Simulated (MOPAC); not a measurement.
# C8H18S (sec-butyl sulfide): PM6-D3H4

What is the adiabatic ionisation energy of C8H18S (sec-butyl sulfide) at PM6-D3H4? 

The calculation is run with MOPAC 23.2.5.

11 further runs of the same task are left out: 1 that didn't finish, 10 set aside as unsound or not needed.

## Step 1: The molecule

C8H18S has 27 atoms, charge 0, and is taken as a singlet. As SMILES, `CCC(C)SC(C)CC`. All atoms were displaced at random from a relaxed shape. The run starts from this shape.

Some bond lengths: C1–C2 1.514 Å, C2–C3 1.529 Å, C3–C4 1.536 Å, C3–S5 1.844 Å, S5–C6 1.860 Å, C6–C7 1.520 Å, C6–C8 1.526 Å, C8–C9 1.501 Å, C1–H10 1.069 Å, C1–H11 1.096 Å, C1–H12 1.096 Å, C2–H13 1.078 Å, C2–H14 1.104 Å, C3–H15 1.079 Å, C4–H16 1.105 Å, C4–H17 1.072 Å. Some angles: C1–C2–C3 111.6°, C2–C3–C4 111.3°, C2–C3–S5 108.4°, C4–C3–S5 108.8°, C3–S5–C6 100.2°, S5–C6–C7 109.3°, S5–C6–C8 109.6°, C7–C6–C8 113.3°, C6–C8–C9 112.8°, C1–C2–H13 111.3°.

## Step 2: A geometry optimisation at PM6-D3H4

Input file job.mop:

```
pm6-d3h4 cycles=300 precise mullik disp gnorm=0.01 aux(precision=6) threads=1
job C8H18S
CCC(C)SC(C)CC
C      2.157460 1     1.008350 1    -2.188855 1
C      1.986977 1     1.657680 1    -0.831469 1
C      0.656667 1     1.268347 1    -0.185046 1
C      0.391750 1     2.089173 1     1.086428 1
S      0.729312 1    -0.519102 1     0.264239 1
C     -1.057466 1    -0.986688 1     0.040380 1
C     -1.291381 1    -1.404689 1    -1.401816 1
C     -1.435282 1    -2.066391 1     1.050770 1
C     -1.366135 1    -1.585382 1     2.471075 1
H      1.372968 1     1.293001 1    -2.856901 1
H      2.127667 1    -0.082828 1    -2.089983 1
H      3.118036 1     1.300876 1    -2.626956 1
H      2.798290 1     1.400387 1    -0.170581 1
H      1.997022 1     2.757280 1    -0.931285 1
H     -0.157863 1     1.379410 1    -0.884503 1
H     -0.530123 1     1.729211 1     1.577320 1
H      1.194662 1     1.979008 1     1.787706 1
H      0.263916 1     3.144887 1     0.825498 1
H     -1.620655 1    -0.095458 1     0.257409 1
H     -2.325652 1    -1.620292 1    -1.573066 1
H     -0.715875 1    -2.307358 1    -1.627960 1
H     -0.963847 1    -0.625717 1    -2.091867 1
H     -2.431315 1    -2.435698 1     0.782515 1
H     -0.707408 1    -2.902150 1     0.910781 1
H     -0.404680 1    -1.222403 1     2.708889 1
H     -2.118789 1    -0.763257 1     2.629837 1
H     -1.631220 1    -2.388935 1     3.172265 1
```

On the command line:

```sh
$ mopac job.mop
```

job.out:

```text
MOPAC v23.2.5
PM6-D3H4 CALCULATION RESULTS
[...]
 *  GNORM      - EXIT WHEN GRADIENT NORM DROPS BELOW 0.010
[...]
           Empirical Formula: C8 H18 S  =    27 atoms
      MOLECULAR POINT GROUP   :   C2
[...]
 CYCLE:     1 TIME:   0.016 TIME LEFT:  2.00D  GRAD.:   112.085 HEAT: -14.23976
[...]
 CYCLE:   142 TIME:   0.008 TIME LEFT:  2.00D  GRAD.:     0.008 HEAT: -22.02218
[...]
     SCF FIELD WAS ACHIEVED
[...]
                              SUM =        -22.02218 KCAL/MOL = FINAL HEAT OF FORMATION
          TOTAL ENERGY            =      -1400.45549 EV
          ELECTRONIC ENERGY       =      -8097.96628 EV
          CORE-CORE REPULSION     =       6697.51079 EV
          COSMO AREA              =        201.92 SQUARE ANGSTROMS
          COSMO VOLUME            =        218.57 CUBIC ANGSTROMS
          GRADIENT NORM           =          0.00792          =       0.00152 PER ATOM
          IONIZATION POTENTIAL    =          8.387276 EV
          HOMO LUMO ENERGIES (EV) =         -8.387  0.966
          NO. OF FILLED LEVELS    =         28
          MOLECULAR WEIGHT        =        146.2902         POINT GROUP:  C2
[...]
                             CARTESIAN COORDINATES
   1    C        2.116953868     1.098387912    -2.246319436
   2    C        2.022964085     1.607585100    -0.805933942
   3    C        0.665978964     1.301748389    -0.165365823
   4    C        0.442401345     2.053225835     1.138521574
   5    S        0.673442230    -0.502369676     0.212806985
   6    C       -1.089366572    -1.003382177     0.012958687
   7    C       -1.269273764    -1.512671492    -1.409404072
   8    C       -1.352994969    -2.078617753     1.070887343
   9    C       -1.461117485    -1.495347854     2.481907500
  10    H        1.355566445     1.593356409    -2.887101595
  11    H        1.947911423    -0.004282143    -2.274293219
  12    H        3.128749524     1.313969838    -2.654954397
  13    H        2.842750208     1.148199377    -0.198656092
[...]
              NET ATOMIC CHARGES AND DIPOLE CONTRIBUTIONS
  ATOM NO.   TYPE          CHARGE      No. of ELECS.   s-Pop       p-Pop       d-Pop
    1          C          -0.458207        4.4582     1.09118     3.36703
    2          C          -0.252088        4.2521     1.08954     3.16255
    3          C          -0.019407        4.0194     1.10650     2.91291
    4          C          -0.492451        4.4925     1.09587     3.39658
    5          S          -0.249161        6.2492     1.93737     4.19945     0.11234
    6          C          -0.019698        4.0197     1.10646     2.91324
    7          C          -0.491861        4.4919     1.09582     3.39604
    8          C          -0.252060        4.2521     1.08958     3.16248
    9          C          -0.458152        4.4582     1.09118     3.36697
   10          H           0.142355        0.8576     0.85765
   11          H           0.167059        0.8329     0.83294
   12          H           0.144922        0.8551     0.85508
[...]
 DIPOLE           X         Y         Z       TOTAL
 POINT-CHG.    -1.206     0.899    -0.393     1.555
 HYBRID        -0.173     0.124    -0.050     0.218
 SUM           -1.379     1.023    -0.443     1.773
[...]
 * JOB ENDED NORMALLY *
[...]
```

Wall time 1.4 s (1 thread of Arm Neoverse V2, shared host).

The path in brief:

| step | energy from the first frame kept (eV) | largest force (eV/Å) |
| --- | --- | --- |
| 0 | 0.0000 | 1.7662 |
| 6 | -0.3008 | 0.3518 |
| 12 | -0.3133 | 0.2785 |
| 18 | -0.3241 | 0.0786 |
| 24 | -0.3279 | 0.0325 |
| 30 | -0.3308 | 0.0193 |
| 36 | -0.3319 | 0.0202 |
| 42 | -0.3339 | 0.0302 |
| 48 | -0.3358 | 0.0225 |
| 54 | -0.3365 | 0.0058 |
| 60 | -0.3367 | 0.0104 |
| 66 | -0.3370 | 0.0079 |
| 72 | -0.3371 | 0.0084 |
| 78 | -0.3372 | 0.0030 |
| 84 | -0.3373 | 0.0045 |
| 90 | -0.3374 | 0.0014 |
| 96 | -0.3374 | 0.0022 |
| 102 | -0.3374 | 0.0040 |
| 108 | -0.3375 | 0.0016 |
| 114 | -0.3375 | 0.0016 |
| 120 | -0.3375 | 0.0006 |
| 126 | -0.3375 | 0.0014 |
| 132 | -0.3375 | 0.0007 |
| 138 | -0.3375 | 0.0005 |
| 141 | -0.3375 | 0.0001 |

After the run. Some bond lengths: C1–C2 1.531 Å, C2–C3 1.531 Å, C3–C4 1.521 Å, C3–S5 1.843 Å, S5–C6 1.843 Å, C6–C7 1.521 Å, C6–C8 1.531 Å, C8–C9 1.531 Å, C1–H10 1.111 Å, C1–H11 1.116 Å, C1–H12 1.112 Å, C2–H13 1.119 Å, C2–H14 1.119 Å, C3–H15 1.114 Å, C4–H16 1.114 Å, C4–H17 1.115 Å. Some angles: C1–C2–C3 112.4°, C2–C3–C4 113.0°, C2–C3–S5 106.1°, C4–C3–S5 107.9°, C3–S5–C6 103.9°, S5–C6–C7 107.8°, S5–C6–C8 106.3°, C7–C6–C8 113.0°, C6–C8–C9 112.4°, C1–C2–H13 109.2°.

## Step 3: The doublet cation: a geometry optimisation at PM6-D3H4

Input file run.mop:

```
PM6-D3H4 UHF CHARGE=1 GNORM=0.05 DOUBLET CYCLES=300 DISP THREADS=1 AUX(PRECISION=6)
PM6-D3H4 optimise

C      2.116954 1     1.098388 1    -2.246319 1
C      2.022964 1     1.607585 1    -0.805934 1
C      0.665979 1     1.301748 1    -0.165366 1
C      0.442401 1     2.053226 1     1.138522 1
S      0.673442 1    -0.502370 1     0.212807 1
C     -1.089367 1    -1.003382 1     0.012959 1
C     -1.269274 1    -1.512671 1    -1.409404 1
C     -1.352995 1    -2.078618 1     1.070887 1
C     -1.461117 1    -1.495348 1     2.481907 1
H      1.355566 1     1.593356 1    -2.887102 1
H      1.947911 1    -0.004282 1    -2.274293 1
H      3.128750 1     1.313970 1    -2.654954 1
H      2.842750 1     1.148199 1    -0.198656 1
H      2.174765 1     2.716046 1    -0.803189 1
H     -0.157282 1     1.516948 1    -0.884663 1
H     -0.520654 1     1.745914 1     1.607166 1
H      1.264176 1     1.837452 1     1.860998 1
H      0.412342 1     3.150246 1     0.948639 1
H     -1.740781 1    -0.117668 1     0.193373 1
H     -2.330678 1    -1.802508 1    -1.581807 1
H     -0.621285 1    -2.401635 1    -1.592720 1
H     -0.990565 1    -0.723105 1    -2.144766 1
H     -2.311894 1    -2.596868 1     0.818654 1
H     -0.535092 1    -2.841728 1     1.049771 1
H     -0.518112 1    -0.961454 1     2.748292 1
H     -2.308433 1    -0.778989 1     2.545846 1
H     -1.625013 1    -2.315602 1     3.215069 1
```

On the command line:

```sh
$ mopac run.mop
```

run.out:

```text
MOPAC v23.2.5
PM6-D3H4 CALCULATION RESULTS
[...]
 *  GNORM      - EXIT WHEN GRADIENT NORM DROPS BELOW 0.050
[...]
           Empirical Formula: C8 H18 S  =    27 atoms
      MOLECULAR POINT GROUP   :   C2
[...]
 CYCLE:     1 TIME:   0.023 TIME LEFT:  2.00D  GRAD.:    45.018 HEAT:  159.7996
[...]
 CYCLE:   116 TIME:   0.008 TIME LEFT:  2.00D  GRAD.:     0.036 HEAT:  157.1706
[...]
     SCF FIELD WAS ACHIEVED
[...]
                              SUM =        157.17054 KCAL/MOL = FINAL HEAT OF FORMATION
          TOTAL ENERGY            =      -1392.68897 EV
          ELECTRONIC ENERGY       =      -8127.98297 EV
          CORE-CORE REPULSION     =       6735.29400 EV
          COSMO AREA              =        201.14 SQUARE ANGSTROMS
          COSMO VOLUME            =        218.78 CUBIC ANGSTROMS
          GRADIENT NORM           =          0.03573          =       0.00688 PER ATOM
          IONIZATION POTENTIAL    =         14.824409 EV
          ALPHA SOMO LUMO (EV)    =        -14.824 -5.015
          BETA  SOMO LUMO (EV)    =        -14.899 -7.079
          NO. OF ALPHA ELECTRONS  =         28
          NO. OF BETA  ELECTRONS  =         27
          MOLECULAR WEIGHT        =        146.2902         POINT GROUP:  C2
[...]
                             CARTESIAN COORDINATES
   1    C        2.054267289     0.971050433    -2.187868978
   2    C        1.962401365     1.617150041    -0.808399295
   3    C        0.622692077     1.339903917    -0.114026897
   4    C        0.490228614     2.002210234     1.249377241
   5    S        0.578041990    -0.428292668     0.186167326
   6    C       -1.108330152    -0.990380528    -0.056898572
   7    C       -1.160724891    -1.558348179    -1.467452344
   8    C       -1.369671127    -2.031832619     1.039000618
   9    C       -1.350278148    -1.427946503     2.440343857
  10    H        1.209824188     1.287702108    -2.842442866
  11    H        2.087995609    -0.139238765    -2.134275597
  12    H        3.002755510     1.307567145    -2.684387253
  13    H        2.821084734     1.282385150    -0.171920251
[...]
              NET ATOMIC CHARGES AND DIPOLE CONTRIBUTIONS
  ATOM NO.   TYPE          CHARGE      No. of ELECS.   s-Pop       p-Pop       d-Pop
    1          C          -0.479681        4.4797     1.09312     3.38656
    2          C          -0.248134        4.2481     1.09225     3.15588
    3          C          -0.180910        4.1809     1.12658     3.05433
    4          C          -0.493475        4.4935     1.09646     3.39701
    5          S           0.609744        5.3903     1.89915     3.31966     0.17144
    6          C          -0.180852        4.1809     1.12654     3.05431
    7          C          -0.493402        4.4934     1.09644     3.39696
    8          C          -0.248215        4.2482     1.09228     3.15594
    9          C          -0.479528        4.4795     1.09312     3.38641
   10          H           0.164529        0.8355     0.83547
   11          H           0.151569        0.8484     0.84843
   12          H           0.187845        0.8122     0.81216
[...]
 DIPOLE           X         Y         Z       TOTAL
 POINT-CHG.    -0.017    -0.011    -0.024     0.031
 HYBRID        -0.332     0.245    -0.112     0.427
 SUM           -0.349     0.234    -0.136     0.441
[...]
                    (S**2)  =    0.758743
[...]
 * JOB ENDED NORMALLY *
[...]
```

Run time: 1.3 s. Hardware: 1 thread of Arm Neoverse V2, shared host.

The path in brief:

| step | energy from the first frame kept (eV) | largest force (eV/Å) |
| --- | --- | --- |
| 0 | 0.0000 | 0.9818 |
| 5 | -0.0878 | 0.1552 |
| 10 | -0.0947 | 0.1310 |
| 15 | -0.0983 | 0.0988 |
| 20 | -0.1024 | 0.0272 |
| 25 | -0.1040 | 0.0517 |
| 30 | -0.1067 | 0.0320 |
| 35 | -0.1078 | 0.0220 |
| 40 | -0.1094 | 0.0206 |
| 45 | -0.1113 | 0.0303 |
| 50 | -0.1123 | 0.0171 |
| 55 | -0.1128 | 0.0092 |
| 60 | -0.1130 | 0.0173 |
| 65 | -0.1129 | 0.0297 |
| 70 | -0.1135 | 0.0113 |
| 75 | -0.1136 | 0.0033 |
| 80 | -0.1137 | 0.0030 |
| 85 | -0.1139 | 0.0038 |
| 90 | -0.1139 | 0.0022 |
| 95 | -0.1139 | 0.0023 |
| 100 | -0.1140 | 0.0039 |
| 105 | -0.1140 | 0.0012 |
| 110 | -0.1140 | 0.0049 |
| 115 | -0.1140 | 0.0005 |

After the run. Some bond lengths: C1–C2 1.526 Å, C2–C3 1.534 Å, C3–C4 1.522 Å, C3–S5 1.794 Å, S5–C6 1.794 Å, C6–C7 1.522 Å, C6–C8 1.534 Å, C8–C9 1.526 Å, C1–H10 1.114 Å, C1–H11 1.112 Å, C1–H12 1.122 Å, C2–H13 1.120 Å, C2–H14 1.126 Å, C3–H15 1.124 Å, C4–H16 1.116 Å, C4–H17 1.117 Å. Some angles: C1–C2–C3 112.7°, C2–C3–C4 113.8°, C2–C3–S5 106.0°, C4–C3–S5 106.1°, C3–S5–C6 108.0°, S5–C6–C7 106.0°, S5–C6–C8 106.0°, C7–C6–C8 113.8°, C6–C8–C9 112.7°, C1–C2–H13 109.9°.

## Step 4: What came out

At PM6-D3H4:

| quantity | value |
| --- | --- |
| run 1, PM6-D3H4: total energy at the end | -51.46579 Eh |
| run 1, PM6-D3H4: dipole moment | 1.77 D |
| run 1, PM6-D3H4: HOMO energy | -8.39 eV |
| run 1, PM6-D3H4: LUMO energy | 0.97 eV |
| run 1, PM6-D3H4: HOMO–LUMO gap | 9.35 eV |
| run 1, PM6-D3H4: dispersion energy | -16.56 kJ/mol |
| run 1, PM6-D3H4: heat of formation | -22.0 kcal/mol |
| doublet cation: total energy at the end | -51.18038 Eh |
| doublet cation: HOMO energy (over α and β) | -14.82 eV |
| doublet cation: LUMO energy (over α and β) | -7.08 eV |
| doublet cation: dispersion energy | -17.27 kJ/mol |
| doublet cation: heat of formation | 157.2 kcal/mol |
| doublet cation: ⟨S²⟩ | 0.759 |
| adiabatic ionisation energy (to the doublet cation, no zero-point term) | 7.771 eV |

The adiabatic ionisation energy (to the doublet cation, no zero-point term) is 7.77 eV (750 kJ/mol). The optimisation (run 1, PM6-D3H4) took 141 steps and changed the energy by -0.337 eV. The optimisation (doublet cation) took 115 steps and changed the energy by -0.114 eV.
